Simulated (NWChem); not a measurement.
# BH2O2F (SMILES OB(O)F) at MP2/6-31+G(d) (spherical functions)

Aim: the vertical ionisation energy of BH2O2F at MP2/6-31+G* (spherical functions), from 2 runs. 

The results are computed with NWChem 7.3.0.

**1. The system as given**

BH2O2F has 6 atoms, charge 0, and is taken as a singlet. SMILES: `OB(O)F`. The shape is that of a PBE0-D4/def2-TZVP optimisation. This is one conformer, not always the lowest.

Bond lengths: O1–B2 1.360 Å, B2–O3 1.352 Å, B2–F4 1.333 Å, O1–H5 0.960 Å, O3–H6 0.960 Å. Angles: O1–B2–O3 121.6°, O1–B2–F4 120.5°, O3–B2–F4 117.9°, B2–O1–H5 113.1°, B2–O3–H6 112.5°.

**2. A single-point energy at MP2/6-31+G(d) (spherical functions)**

The input, bfh2o2.nw:

```
start bfh2o2
title "BFH2O2"
memory 2200 mb

geometry units angstrom noautosym nocenter noautoz
  O       -0.477500       0.971000      -0.208400
  B       -0.023800      -0.307500      -0.106500
  O        0.989400      -0.635200       0.726100
  F       -0.573100      -1.280600      -0.833200
  H       -1.198900       1.066100      -0.834300
  H        1.326000       0.122200       1.210000
end

basis spherical bse
  O library 6-31+G*
  B library 6-31+G*
  F library 6-31+G*
  H library 6-31+G*
end

scf
  thresh 1e-08
  maxiter 80
  print low
end

mp2
  freeze core 4
  tight
end

task mp2 energy
```

Command:

```sh
$ nwchem bfh2o2.nw > bfh2o2.out
```

Log:

```text
[...]
  functions       =    76
[...]
  wavefunction    = RHF
[...]
         Total SCF energy =   -275.196770227837
      One-electron energy =   -608.228378065208
      Two-electron energy =    218.533046373883
 Nuclear repulsion energy =    114.498561463488
        Time for solution =      7.3s
[...]
          Total MP2 energy          -275.802429754934
[...]
```

Run time: 9.6 s. Hardware: 1 thread of Intel Xeon Platinum 8375C at 2.90GHz (Ice Lake), shared host; peak memory 0.18 GiB.

**3. The doublet cation, same level**

The input, geom.nw:

```
start geom
memory total 2200 mb
charge 1

geometry units angstrom noautosym nocenter noautoz
O       -0.477500       0.971000      -0.208400
B       -0.023800      -0.307500      -0.106500
O        0.989400      -0.635200       0.726100
F       -0.573100      -1.280600      -0.833200
H       -1.198900       1.066100      -0.834300
H        1.326000       0.122200       1.210000
end

basis spherical bse
* library 6-31+G*
end

scf
doublet
uhf
thresh 1e-08
maxiter 80
print low
end

mp2
freeze core 4
tight
end

task mp2
```

Command:

```sh
$ nwchem geom.nw > geom.out
```

Log:

```text
[...]
  functions       =    76
[...]
  wavefunction    = UHF
[...]
         Total SCF energy =   -274.761438044352
      One electron energy =   -598.355073022815
      Two electron energy =    209.095073514975
 Nuclear repulsion energy =    114.498561463488
                       Sz =      0.5000
                 Sz(Sz+1) =      0.7500
                      S^2 =      0.7622
[...]
          Total MP2 energy          -275.319156766442
[...]
```

Run time: 37 s. Hardware: 1 thread of Intel Xeon Platinum 8375C at 2.90GHz (Ice Lake), shared host; peak memory 0.18 GiB.

**4. Summary of results**

At MP2/6-31+G* (spherical functions), 4 core orbitals frozen:

| quantity | value |
| --- | --- |
| singlet BH2O2F: total energy | -275.80243 Eh |
| singlet BH2O2F: correlation energy (4 core orbitals frozen) | -605.7 mEh |
| doublet cation: total energy | -275.31916 Eh |
| doublet cation: correlation energy (4 core orbitals frozen) | -557.7 mEh |
| doublet cation: ⟨S²⟩ of the reference determinant | 0.762 |
| vertical ionisation energy (to the doublet cation) | 13.151 eV |

**Reading.** Removing an electron at fixed nuclei costs 13.15 eV (303 kcal/mol).
